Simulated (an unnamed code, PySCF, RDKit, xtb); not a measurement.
**Which structure has the formula CHBCl2F2?**

Given the formula CHBCl2F2 and nothing else, which arrangement of the atoms is the most stable in the gas at 400 K, and what are its properties?

The funnel: GFN2-xTB relaxations, single points with a density functional, relaxations at PBE0-D3(BJ)/pcseg-1, harmonic vibrations, and a last energy at a higher level. All values are calculated.

7 further runs of the same task are left out: 7 set aside as unsound or not needed.

### 1 Possible bonding patterns

All bonding patterns within simple valence rules are listed by program: one Lewis structure each, at most two rings and one unusual centre or charged pair. O–O, O–halogen and N–halogen bonds and N–N–N chains are not drawn. That gives 10 candidates.

| label | SMILES | spin |
| --- | --- | --- |
| c007 | FC(F)B(Cl)Cl | singlet |
| c058 | F[BH-](F)[C+](Cl)Cl | singlet |
| c281 | FC(F)(Cl)BCl | singlet |
| c414 | FBC(F)(Cl)Cl | singlet |
| c445 | F[B-](F)(Cl)[CH+]Cl | singlet |
| c609 | F[B@H-](Cl)[C+](F)Cl | singlet |
| c775 | FB(Cl)[C@H](F)Cl | singlet |
| c968 | F[C+](F)[BH-](Cl)Cl | singlet |
| c969 | F[CH+][B-](F)(Cl)Cl | singlet |
| c992 | FB(F)C(Cl)Cl | singlet |

Candidates are built by distance geometry, with a force field where one applies, in up to four conformers (letters a to d). 10 starts with atoms placed at random are added, to find patterns that the rules miss.

**Question.** With final energies at CCSD(T)/def2-SVP + MP2/def2-TZVPP - MP2/def2-SVP, which structure will this search put lowest in free energy, and by what margin?

| quantity | value |
| --- | --- |
| lowest structure found | FB(F)C(Cl)Cl, singlet, C1 |
| next finalist | FB(Cl)[C@H](F)Cl, singlet, 18.3 kcal/mol higher in G |
| share at equilibrium, among the finalists | 100.0 % |
| harmonic wavenumbers, lowest and highest (PBE0-D3(BJ)/pcseg-1) | 30 and 3174 cm⁻¹ |
| rotational constants, same geometry | 0.08199, 0.06017, 0.04231 cm⁻¹ |
| dipole moment (PBE0/def2-TZVPD) | 1.21 D |
| HOMO energy (PBE0/def2-TZVPD) | -8.85 eV |
| LUMO energy (PBE0/def2-TZVPD) | -1.28 eV |
| HOMO–LUMO gap (PBE0/def2-TZVPD) | 7.57 eV |
| lowest excitation (TD-CAM-B3LYP/def2-SVPD) | 6.34 eV (f = 0.008) |
| strongest of the states computed, same level | 8.12 eV (f = 0.041) |
| lowest triplet excitation, same level, Tamm-Dancoff | 5.69 eV |
| vertical ionisation energy | 11.06 eV |
| vertical electron affinity | -0.40 eV (unbound: the value depends on the basis) |
| vertical triplet less singlet | +5.49 eV |

`FB(F)C(Cl)Cl` comes out lowest. The margin of 18.3 kcal/mol over the next finalist is beyond the usual error of the last level; it says nothing of structures that weren't ranked. GFN2-xTB, HF/STO-3G, r2SCAN-D4/def2-SVP, PBE0-D3(BJ)/pcseg-1, HF/def2-SVP and MP2/def2-SVP already put its bonding pattern lowest among the structures in one piece. One minimum inside the window was never screened. Lowest found is not proven lowest: the search is finite, and each finalist counts with one conformer. Patterns outside the rules of the enumeration were met only by chance. The lowest isomer need not be the one that is made and kept in a bottle, which depends on barriers.

One program was a development build of the unnamed code.
